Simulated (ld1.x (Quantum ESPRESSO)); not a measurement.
**An ultrasoft potential for ytterbium, from input to tests**

Do these settings give a usable potential? It is generated, then checked for transferability, scattering, ghosts and hardness.

The numbers are computed with ld1.x (Quantum ESPRESSO) 7.5 (PBE, scalar-relativistic, spin-unpolarised reference atom).

## (1) Starting point

Typed settings, in words:

```json
{"element": "ytterbium (Yb, Z = 70)", "type": "ultrasoft", "frozen core": "[Kr] 4d10", "valence charge": "24", "reference configuration": "4f14 5s2 5p6 5d0 6s1.5 6p0 (charge +0.5)", "partial waves": "5s (bound): rcut 1.70, rcutus 2.20 bohr; 6s (bound): rcut 1.70, rcutus 2.20 bohr; 5p (bound): rcut 2.20, rcutus 2.35 bohr; 6p (bound, empty): rcut 2.20, rcutus 2.35 bohr; 5d (bound, empty): rcut 1.55, rcutus 2.15 bohr; 5d channel at 4.2 Ry: rcut 1.55, rcutus 2.15 bohr; 4f (bound): rcut 1.05, rcutus 1.15 bohr; 4f channel at 1.6 Ry: rcut 1.05, rcutus 1.15 bohr", "local potential": "all-electron potential smoothed inside 1.25 bohr (lloc = -1)", "core correction": "Bessel-smoothed model core, default radius (core density twice the valence density)", "augmentation charge": "PSQ, inside the norm-conserving radii"}
```

## (2) Generating the potential

Input file Yb.in:

```
 &input
   title='Yb', zed=70., rel=1, dft='PBE', iswitch=3,
   config='[Xe] 4f14 5d0 6s1.5 6p0',
   nld=4, rlderiv=2.55, eminld=-6.0, emaxld=5.0, deld=0.02
 /
 &inputp
   pseudotype=3, tm=.true., lloc=-1, rcloc=1.25,
   nlcc=.true., new_core_ps=.true.,
   which_augfun='PSQ', rmatch_augfun_nc=.true.,
   file_pseudopw='Yb.UPF', file_wfcaegen='ae.wfc', file_wfcncgen='nc.wfc', file_beta='beta', file_chi='chi', file_wfcusgen='us.wfc'
 /
8
5S  1  0   2.00   0.00  1.70  2.20  0.0
6S  2  0   1.50   0.00  1.70  2.20  0.0
5P  2  1   6.00   0.00  2.20  2.35  0.0
6P  3  1   0.00   0.00  2.20  2.35  0.0
5D  3  2   0.00   0.00  1.55  2.15  0.0
5D  3  2   0.00   4.20  1.55  2.15  0.0
4F  4  3  14.00   0.00  1.05  1.15  0.0
4F  4  3   0.00   1.60  1.05  1.15  0.0
 &test
   configts(1)='4f14 5s2 5p6 5d0 6s1.5 6p0'
 /
```

Started as:

```
$ ld1.x < Yb.in > Yb.out
```

What the program wrote to Yb.out (without the banner and most projector matrices):

```text
     Program LD1 v.7.5
     --------------------------- All-electron run ----------------------------

     Yb
     scalar relativistic calculation

     atomic number is 70.00
     dft =PBE   lsd =0 sic =0 latt =0  beta=0.20 tr2=1.0E-14
     Exchange-correlation= PBE
                           (   1   4   3   4   0   0   0)
     mesh =1269 r(mesh) =  99.63413 a.u. xmin = -7.00 dx = 0.01250
     1 Ry =  13.60569312 eV, c = 137.03599908

     n l     nl                  e(Ry)          e(Ha)          e(eV)
     1 0     1S 1( 2.00)     -4501.7205     -2250.8603    -61249.0282
     2 0     2S 1( 2.00)      -762.8906      -381.4453    -10379.6560
     2 1     2P 1( 6.00)      -672.3241      -336.1621     -9147.4356
     3 0     3S 1( 2.00)      -172.1352       -86.0676     -2342.0187
     3 1     3P 1( 6.00)      -144.8395       -72.4198     -1970.6423
     4 0     4S 1( 2.00)       -34.0525       -17.0262      -463.3074
     4 1     4P 1( 6.00)       -25.0954       -12.5477      -341.4406
     3 2     3D 1(10.00)      -111.6332       -55.8166     -1518.8472
     5 0     5S 1( 2.00)        -4.2747        -2.1374       -58.1608
     5 1     5P 1( 6.00)        -2.2532        -1.1266       -30.6563
     4 2     4D 1(10.00)       -13.3124        -6.6562      -181.1250
     4 3     4F 1(14.00)        -0.4567        -0.2283        -6.2137
     5 2     5D 1( 0.00)        -0.2492        -0.1246        -3.3911
     6 0     6S 1( 1.50)        -0.4780        -0.2390        -6.5038
     6 1     6P 1( 0.00)        -0.2363        -0.1181        -3.2146

     final scf error:  7.8E-15 reached in  44 iterations

     Etot =  -28119.427341 Ry,  -14059.713670 Ha, -382584.299193 eV

     Ekin =   30648.071115 Ry,   15324.035558 Ha,  416988.250406 eV
     Encl =  -69207.999320 Ry,  -34603.999660 Ha, -941622.800400 eV
     Eh   =   11025.918303 Ry,    5512.959152 Ha,  150015.260836 eV
     Exc  =    -585.417440 Ry,    -292.708720 Ha,   -7965.010036 eV

     normalization and overlap integrals

     s(1S/1S) =  1.000000  <r> =   0.0197  <r2> =    0.0005  r(max) =   0.0123
     s(2S/2S) =  1.000000  <r> =   0.0833  <r2> =    0.0082  r(max) =   0.0708
     s(2P/2P) =  1.000000  <r> =   0.0741  <r2> =    0.0067  r(max) =   0.0572
     s(3S/3S) =  1.000000  <r> =   0.2167  <r2> =    0.0537  r(max) =   0.1997
     s(3P/3P) =  1.000000  <r> =   0.2162  <r2> =    0.0542  r(max) =   0.1972
     s(4S/4S) =  1.000000  <r> =   0.4879  <r2> =    0.2688  r(max) =   0.4557
     s(4P/4P) =  1.000000  <r> =   0.5182  <r2> =    0.3057  r(max) =   0.4790
     s(3D/3D) =  1.000000  <r> =   0.1961  <r2> =    0.0451  r(max) =   0.1595
     s(5S/5S) =  1.000000  <r> =   1.2082  <r2> =    1.6466  r(max) =   1.0661
     s(5P/5P) =  1.000000  <r> =   1.4495  <r2> =    2.4013  r(max) =   1.2386
     s(4D/4D) =  1.000000  <r> =   0.5601  <r2> =    0.3644  r(max) =   0.4912
     s(4F/4F) =  1.000000  <r> =   0.7888  <r2> =    0.8737  r(max) =   0.4851
     s(5D/5D) =  1.000000  <r> =   3.1511  <r2> =   12.5242  r(max) =   2.0168
     s(6S/6S) =  1.000000  <r> =   3.7167  <r2> =   15.6759  r(max) =   3.1629
     s(6P/6P) =  1.000000  <r> =   5.1170  <r2> =   29.8246  r(max) =   4.3232

     ------------------------ End of All-electron run ------------------------

     --------------------- Generating US pseudopotential ---------------------

      Generating local potential from pseudized AE potential:
      Matching radius rcloc =   1.2500

      Local pseudo, rcloc= 1.254 Estimated cut-off energy=    15.77 Ry

      Computing core charge for nlcc:

       r > 0.60 : true rho core
      Core charge pseudized with two Bessel functions
      Integrated core pseudo-charge :  26.38
      Wfc-us  5S rcutus= 2.174  Estimated cut-off energy=    11.95 Ry
      Wfc-us  6S rcutus= 2.174  Estimated cut-off energy=    24.38 Ry
      Wfc-us  5P rcutus= 2.343  Estimated cut-off energy=    15.53 Ry
      Wfc-us  6P rcutus= 2.343  Estimated cut-off energy=    28.86 Ry
      Wfc-us  5D rcutus= 2.174  Estimated cut-off energy=    23.55 Ry
      Wfc-us  5D rcutus= 2.174  Estimated cut-off energy=    44.90 Ry
      Wfc-us  4F rcutus= 1.164  Estimated cut-off energy=   117.13 Ry
      Wfc-us  4F rcutus= 1.164  Estimated cut-off energy=   177.89 Ry

     Q pseudized with Bessel functions
     Expected ecutrho=     552.4046 due to l1=  3   l2=  3

     ------------------- End of pseudopotential generation -------------------

     [... the all-electron block is printed once more ...]


     Computing logarithmic derivative in   2.54155
     Computing logarithmic derivative in   2.54155
     Computing the partial wave expansion
     R is outside the sphere for l=    0 j= 0.00
     R is outside the sphere for l=    0 j= 0.00
     R is outside the sphere for l=    1 j= 0.00
     R is outside the sphere for l=    1 j= 0.00
     R is outside the sphere for l=    2 j= 0.00
     R is outside the sphere for l=    2 j= 0.00
     R is outside the sphere for l=    3 j= 0.00
     R is outside the sphere for l=    3 j= 0.00

     ---------------------- Testing the pseudopotential ----------------------

     Yb
     scalar relativistic calculation

     atomic number is 70.00   valence charge is 24.00
     dft =PBE   lsd =0 sic =0 latt =0  beta=0.20 tr2=1.0E-14
     mesh =1269 r(mesh) =  99.63413 xmin = -7.00 dx = 0.01250

     n l     nl             e AE (Ry)        e PS (Ry)    De AE-PS (Ry)
     4 3     4F   1(14.00)       -0.45670       -0.45673        0.00003
     1 0     5S   1( 2.00)       -4.27474       -4.27479        0.00006
     2 1     5P   1( 6.00)       -2.25320       -2.25325        0.00005
     3 2     5D   1( 0.00)       -0.24924       -0.24926        0.00002
     2 0     6S   1( 1.50)       -0.47802       -0.47803        0.00001
     3 1     6P   1( 0.00)       -0.23627       -0.23627        0.00001

     eps = 7.3E-15  iter = 10

     Etot =  -28119.427341 Ry,  -14059.713670 Ha, -382584.299193 eV
     Etotps =  -608.173219 Ry,    -304.086610 Ha,   -8274.618184 eV

     Ekin =     135.177933 Ry,      67.588967 Ha,    1839.189475 eV
     Encl =   -1211.187836 Ry,    -605.593918 Ha,  -16479.050006 eV
     Ehrt =     474.728993 Ry,     237.364497 Ha,    6459.016997 eV
     Ecxc =    -179.677514 Ry,     -89.838757 Ha,   -2444.637111 eV
     (Ecc =    -111.401157 Ry,     -55.700579 Ha,   -1515.689956 eV)
     Epseu=     172.785204 Ry,      86.392602 Ha,    2350.862461 eV

     ---------------------- End of pseudopotential test ----------------------
```

Wall time 2.4 s (1 thread of Neoverse-V2, shared host). (Generation and the later configuration tests together.)

Partial waves on a coarse radial grid (AE all-electron, PS pseudo):

| r (bohr) | 6s AE | 6s PS | 5d AE | 5d PS |
| --- | --- | --- | --- | --- |
| 0.118 | 0.0631 | 0.1898 | 0.1360 | 0.0009 |
| 0.235 | 0.0165 | 0.3623 | -0.0122 | 0.0066 |
| 0.353 | -0.1526 | 0.5062 | -0.1823 | 0.0214 |
| 0.470 | -0.1139 | 0.6085 | -0.2010 | 0.0478 |
| 0.588 | 0.0289 | 0.6647 | -0.1175 | 0.0873 |
| 0.705 | 0.1618 | 0.6725 | 0.0027 | 0.1381 |
| 0.822 | 0.2422 | 0.6359 | 0.1240 | 0.1979 |
| 0.940 | 0.2664 | 0.5614 | 0.2323 | 0.2633 |
| 1.058 | 0.2445 | 0.4590 | 0.3219 | 0.3293 |
| 1.175 | 0.1914 | 0.3409 | 0.3925 | 0.3906 |
| 1.292 | 0.1194 | 0.2169 | 0.4469 | 0.4442 |
| 1.410 | 0.0372 | 0.0947 | 0.4878 | 0.4879 |
| 1.528 | -0.0475 | -0.0181 | 0.5172 | 0.5202 |
| 1.645 | -0.1292 | -0.1171 | 0.5373 | 0.5414 |
| 1.763 | -0.2065 | -0.2032 | 0.5502 | 0.5538 |
| 1.880 | -0.2762 | -0.2761 | 0.5573 | 0.5594 |
| 1.998 | -0.3387 | -0.3389 | 0.5601 | 0.5607 |
| 2.115 | -0.3927 | -0.3927 | 0.5593 | 0.5594 |
| 2.232 | -0.4389 | -0.4389 | 0.5559 | 0.5559 |
| 2.350 | -0.4779 | -0.4779 | 0.5504 | 0.5504 |
| 2.468 | -0.5099 | -0.5099 | 0.5433 | 0.5433 |
| 2.585 | -0.5351 | -0.5351 | 0.5351 | 0.5351 |
| 2.702 | -0.5545 | -0.5545 | 0.5259 | 0.5259 |
| 2.820 | -0.5689 | -0.5689 | 0.5160 | 0.5160 |
| 2.938 | -0.5785 | -0.5785 | 0.5055 | 0.5055 |
| 3.055 | -0.5838 | -0.5838 | 0.4947 | 0.4947 |

## (3) Testing the new file in other configurations

Input file Yb.test.in:

```
 &input
   title='Yb', zed=70., rel=1, dft='PBE', iswitch=2,
   config='[Xe] 4f14 5d0 6s1.5 6p0'
 /
 &test
   file_pseudo='Yb.UPF', nconf=8,
   configts(1)='4f14 5s2 5p6 5d0 6s1.5 6p0',
   configts(2)='4f14 5s2 5p6 5d0 6s2 6p0',
   configts(3)='4f14 5s2 5p6 5d0 6s1 6p0',
   configts(4)='4f14 5s2 5p6 5d0 6s0 6p0',
   configts(5)='4f13 5s2 5p6 5d1 6s2 6p0',
   configts(6)='4f14 5s2 5p6 5d1 6s0 6p0',
   configts(7)='4f14 5s2 5p6 5d0 6s0 6p1',
   configts(8)='4f13 5s2 5p6 5d0 6s2 6p0'
 /
```

Started as:

```
$ ld1.x < Yb.test.in > Yb.test.out
```

Yb.test.out, the pseudopotential blocks:

```text
     ---------------------- Testing the pseudopotential ----------------------

     Yb
     scalar relativistic calculation

     atomic number is 70.00   valence charge is 24.00
     dft =PBE   lsd =0 sic =0 latt =0  beta=0.20 tr2=1.0E-14
     mesh =1269 r(mesh) =  99.63413 xmin = -7.00 dx = 0.01250

     n l     nl             e AE (Ry)        e PS (Ry)    De AE-PS (Ry)
     4 3     4F   1(14.00)       -0.45670       -0.45673        0.00003
     1 0     5S   1( 2.00)       -4.27474       -4.27479        0.00006
     2 1     5P   1( 6.00)       -2.25320       -2.25325        0.00005
     3 2     5D   1( 0.00)       -0.24924       -0.24926        0.00002
     2 0     6S   1( 1.50)       -0.47802       -0.47803        0.00001
     3 1     6P   1( 0.00)       -0.23627       -0.23627        0.00001

     eps = 7.2E-15  iter = 10

     Etot =  -28119.427341 Ry,  -14059.713670 Ha, -382584.299194 eV
     Etotps =  -608.173219 Ry,    -304.086610 Ha,   -8274.618184 eV

     Ekin =     135.177933 Ry,      67.588967 Ha,    1839.189475 eV
     Encl =   -1211.187836 Ry,    -605.593918 Ha,  -16479.050006 eV
     Ehrt =     474.728993 Ry,     237.364497 Ha,    6459.016997 eV
     Ecxc =    -179.677514 Ry,     -89.838757 Ha,   -2444.637111 eV
     (Ecc =    -111.401157 Ry,     -55.700579 Ha,   -1515.689956 eV)
     Epseu=     172.785204 Ry,      86.392602 Ha,    2350.862461 eV

     ---------------------- End of pseudopotential test ----------------------

     ---------------------- Testing the pseudopotential ----------------------

     Yb
     scalar relativistic calculation

     atomic number is 70.00   valence charge is 24.00
     dft =PBE   lsd =0 sic =0 latt =0  beta=0.20 tr2=1.0E-14
     mesh =1269 r(mesh) =  99.63413 xmin = -7.00 dx = 0.01250

     n l     nl             e AE (Ry)        e PS (Ry)    De AE-PS (Ry)
     4 3     4F   1(14.00)       -0.22136       -0.21822       -0.00314
     1 0     5S   1( 2.00)       -4.03678       -4.03475       -0.00203
     2 1     5P   1( 6.00)       -2.01541       -2.01401       -0.00140
     3 2     5D   1( 0.00)       -0.04894       -0.04867       -0.00027
     2 0     6S   1( 2.00)       -0.28800       -0.28783       -0.00017
     3 1     6P   1( 0.00)       -0.08127       -0.08119       -0.00008

     eps = 8.8E-15  iter = 14

     Etot =  -28119.618122 Ry,  -14059.809061 Ha, -382586.894904 eV
     Etotps =  -608.364053 Ry,    -304.182027 Ha,   -8277.214614 eV
     dEtot_ae =      -0.190781 Ry
     dEtot_ps =      -0.190834 Ry,   Delta E=       0.000053 Ry

     Ekin =     135.431272 Ry,      67.715636 Ha,    1842.636324 eV
     Encl =   -1216.919501 Ry,    -608.459751 Ha,  -16557.033287 eV
     Ehrt =     480.362998 Ry,     240.181499 Ha,    6535.671536 eV
     Ecxc =    -179.821710 Ry,     -89.910855 Ha,   -2446.598996 eV
     (Ecc =    -111.401157 Ry,     -55.700579 Ha,   -1515.689956 eV)
     Epseu=     172.582888 Ry,      86.291444 Ha,    2348.109809 eV

     ---------------------- End of pseudopotential test ----------------------

     ---------------------- Testing the pseudopotential ----------------------

     Yb
     scalar relativistic calculation

     atomic number is 70.00   valence charge is 24.00
     dft =PBE   lsd =0 sic =0 latt =0  beta=0.20 tr2=1.0E-14
     mesh =1269 r(mesh) =  99.63413 xmin = -7.00 dx = 0.01250

     n l     nl             e AE (Ry)        e PS (Ry)    De AE-PS (Ry)
     4 3     4F   1(14.00)       -0.71593       -0.71930        0.00337
     1 0     5S   1( 2.00)       -4.53711       -4.53909        0.00198
     2 1     5P   1( 6.00)       -2.51482       -2.51616        0.00134
     3 2     5D   1( 0.00)       -0.47471       -0.47519        0.00048
     2 0     6S   1( 1.00)       -0.68165       -0.68181        0.00015
     3 1     6P   1( 0.00)       -0.40642       -0.40675        0.00033

     eps = 4.2E-15  iter = 15

     Etot =  -28119.138079 Ry,  -14059.569039 Ha, -382580.363581 eV
     Etotps =  -607.883781 Ry,    -303.941890 Ha,   -8270.680174 eV
     dEtot_ae =       0.289262 Ry
     dEtot_ps =       0.289438 Ry,   Delta E=      -0.000176 Ry

     Ekin =     134.710814 Ry,      67.355407 Ha,    1832.833995 eV
     Encl =   -1204.878267 Ry,    -602.439134 Ha,  -16393.203954 eV
     Ehrt =     468.643971 Ry,     234.321986 Ha,    6376.226056 eV
     Ecxc =    -179.525278 Ry,     -89.762639 Ha,   -2442.565838 eV
     (Ecc =    -111.401157 Ry,     -55.700579 Ha,   -1515.689956 eV)
     Epseu=     173.164979 Ry,      86.582490 Ha,    2356.029566 eV

     ---------------------- End of pseudopotential test ----------------------

     ---------------------- Testing the pseudopotential ----------------------

     Yb
     scalar relativistic calculation

     atomic number is 70.00   valence charge is 24.00
     dft =PBE   lsd =0 sic =0 latt =0  beta=0.20 tr2=1.0E-14
     mesh =1269 r(mesh) =  99.63413 xmin = -7.00 dx = 0.01250

     n l     nl             e AE (Ry)        e PS (Ry)    De AE-PS (Ry)
     4 3     4F   1(14.00)       -1.29606       -1.30278        0.00672  !
     1 0     5S   1( 2.00)       -5.12455       -5.12554        0.00098
     2 1     5P   1( 6.00)       -3.09810       -3.09785       -0.00025
     3 2     5D   1( 0.00)       -0.98342       -0.98313       -0.00029
     2 0     6S   1( 0.00)       -1.12126       -1.11986       -0.00140
     3 1     6P   1( 0.00)       -0.76823       -0.76938        0.00115

     eps = 1.4E-15  iter = 15

     Etot =  -28118.238053 Ry,  -14059.119027 Ha, -382568.118113 eV
     Etotps =  -606.983629 Ry,    -303.491814 Ha,   -8258.432981 eV
     dEtot_ae =       1.189287 Ry
     dEtot_ps =       1.189591 Ry,   Delta E=      -0.000303 Ry

     Ekin =     132.870548 Ry,      66.435274 Ha,    1807.795895 eV
     Encl =   -1190.867741 Ry,    -595.433871 Ha,  -16202.581036 eV
     Ehrt =     455.506701 Ry,     227.753350 Ha,    6197.484383 eV
     Ecxc =    -179.211075 Ry,     -89.605537 Ha,   -2438.290885 eV
     (Ecc =    -111.401157 Ry,     -55.700579 Ha,   -1515.689956 eV)
     Epseu=     174.717939 Ry,      87.358970 Ha,    2377.158662 eV

     ---------------------- End of pseudopotential test ----------------------
```

4 tests gave no usable energy difference (4f13 5s2 5p6 5d1 6s2 6p0; 4f14 5s2 5p6 5d1 6s0 6p0; 4f14 5s2 5p6 5d0 6s0 6p1; 4f13 5s2 5p6 5d0 6s2 6p0); the test run stopped with "negative rho".

Excitation and ionisation energies from 4f14 5s2 5p6 5d0 6s1.5 6p0, with the error of the potential.

| valence configuration | charge | ΔE all-electron (eV) | error AE − PS (meV) |
| --- | --- | --- | --- |
| 4f14 5s2 5p6 5d0 6s2 6p0 | 0 | -2.596 | +0.7 |
| 4f14 5s2 5p6 5d0 6s1 6p0 | +1 | 3.936 | -2.4 |
| 4f14 5s2 5p6 5d0 6s0 6p0 | +2 | 16.181 | -4.1 |

## (4) Scattering by logarithmic derivatives

Taken from the files of the generation run. The phase is arctan(r·u′/u) with u = r·R, unwrapped, with energies in Ry. A pole is an energy at which the radial function vanishes at the test radius. The pseudo phase is shifted by a multiple of π to meet the all-electron one at the reference energy. Levels narrower than the energy grid can be missing from the poles. Left out: s, p, d, where the overlap operator is not positive , so their phases aren't trusted. The last column is the largest difference on the grid between −1 and +1 Ry.

```tsv
channel	radius (bohr)	reference (Ry)	poles AE	poles PS	window around the reference with phases within 0.05 rad (Ry)	largest difference near zero (rad)
f	2.54	-0.46	-0.41, 4.58	-0.41, 4.58	the whole range	0.000
```

Phases (rad) along the scan:

| E (Ry) | f AE | f PS |
| --- | --- | --- |
| -6.00 | 1.419 | 1.419 |
| -5.48 | 1.413 | 1.413 |
| -4.96 | 1.406 | 1.406 |
| -4.44 | 1.398 | 1.398 |
| -3.92 | 1.389 | 1.389 |
| -3.40 | 1.378 | 1.378 |
| -2.88 | 1.365 | 1.365 |
| -2.36 | 1.348 | 1.348 |
| -1.84 | 1.326 | 1.326 |
| -1.32 | 1.294 | 1.294 |
| -0.80 | 1.222 | 1.222 |
| -0.28 | -1.786 | -1.786 |
| 0.24 | -1.927 | -1.927 |
| 0.76 | -2.050 | -2.050 |
| 1.28 | -2.289 | -2.289 |
| 1.80 | -2.923 | -2.923 |
| 2.32 | -3.908 | -3.908 |
| 2.84 | -4.352 | -4.352 |
| 3.36 | -4.532 | -4.532 |
| 3.88 | -4.629 | -4.629 |
| 4.40 | -4.694 | -4.694 |
| 4.92 | -4.746 | -4.746 |

## (5) Cutoff and ghost test in a Bessel basis

A separate test, outside the generator: the pseudo-atom's Hamiltonian at the reference potential is diagonalised in spherical Bessel functions j_l(qr) that vanish at 20 bohr, with q² up to the cutoff.

No cutoffs are read. The overlap operator is not positive in s, p, d (lowest eigenvalue -0.362), so the test is not defined there. The ghost test is not conclusive.

## (6) Results

| quantity | value |
| --- | --- |
| cutoffs | not determined |
| bound ghosts | not determined |
| largest test error (AE − PS) | -4.1 meV, for 4f14 5s2 5p6 5d0 6s0 6p0 (4 tests unsolved) |
| largest phase difference near zero energy, channels read | 0.000 rad |
| lowest eigenvalue of the overlap (Bessel basis) | -0.362 (p) |
| density cutoff estimated by the generator | 552 Ry |

**Reading.** The overlap operator is not positive definite in s, p, d, so a plane-wave run would break down once the basis is large enough. By total energies transferability is very good where solved: the largest error is 4.1 meV on 16.2 eV, for 4f14 5s2 5p6 5d0 6s0 6p0. The test run broke off, so later configurations gave nothing; the verdict rests on few tests. No cutoffs are read. Ghosts could not be judged. Near zero energy the phases of the channels with partial waves that could be evaluated agree within 0.001 rad.
